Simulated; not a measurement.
# CdAu: the cost of one run

Computed with an electronic-structure code (DFT r2SCAN, scalar-relativistic, plane waves, PAW, unless a step's input says otherwise).

1 further run of the same task is left out (set aside as unsound or not needed). Runs told in other sessions of the task aren't counted.

**1. The starting structure**

It takes space group Pm-3m (No. 221, cubic). Conventional cell: a = 3.272 Å, b = 3.272 Å, c = 3.272 Å, α = 90.00°, β = 90.00°, γ = 90.00°. Around Mg (site symmetry m-3m) lie 8 Au at 2.83 Å. Au (site symmetry m-3m) has 8 Mg at 2.83 Å in its first shell of neighbours.

As a file:

```cif
data_structure
_symmetry_space_group_name_H-M 'P 1'
_symmetry_Int_Tables_number 1
_cell_length_a 3.2715
_cell_length_b 3.2715
_cell_length_c 3.2715
_cell_angle_alpha 90.000
_cell_angle_beta 90.000
_cell_angle_gamma 90.000
_cell_volume 35.02
loop_
_atom_site_label
_atom_site_type_symbol
_atom_site_fract_x
_atom_site_fract_y
_atom_site_fract_z
_atom_site_occupancy
Mg1 Mg 0.50000 0.50000 0.50000 1
Au1 Au 0.00000 0.00000 0.00000 1
```

It is the result of an earlier relaxation at this level (volume 17.51 Å³/atom; gap on the mesh: none (metal)).

**2. Mg → Cd: the starting cell**

The start of CdAu: fractional positions of relaxed MgAu, cell scaled by 1.007, a guess from tabulated radii.

**3. Probe: one point at the start (CdAu)**

input.yaml reads:

```yaml
crystal:
  lattice:
    - [3.2955323119, 0.0, 0.0]
    - [0.0, 3.2955323119, 0.0]
    - [0.0, 0.0, 3.2955323119]
  atoms:
    - { symbol: Cd, position: [0.5, 0.5, 0.5] }
    - { symbol: Au, position: [0.0, 0.0, 0.0] }
basis:
  ecutwfc: 500
kpoints:
  mp_grid: { grid: [6, 6, 6] }
hamiltonian:
  xc: r2scan
scf:
  occupations: { method: gaussian, width: 0.1 }
output:
  forces: true
  stress: true
  eigenvalues: true
```

Run with:

```sh
> dft run input.yaml --threads 1 --pin off --max-ram 2560MiB --backend cpu --events-out ev --progress --plain --runs-dir out
```

What time and memory should one allow on 1 thread of Intel Xeon at 2.70GHz, shared host?

About 3.2 s, with a peak of 0.39 GiB.
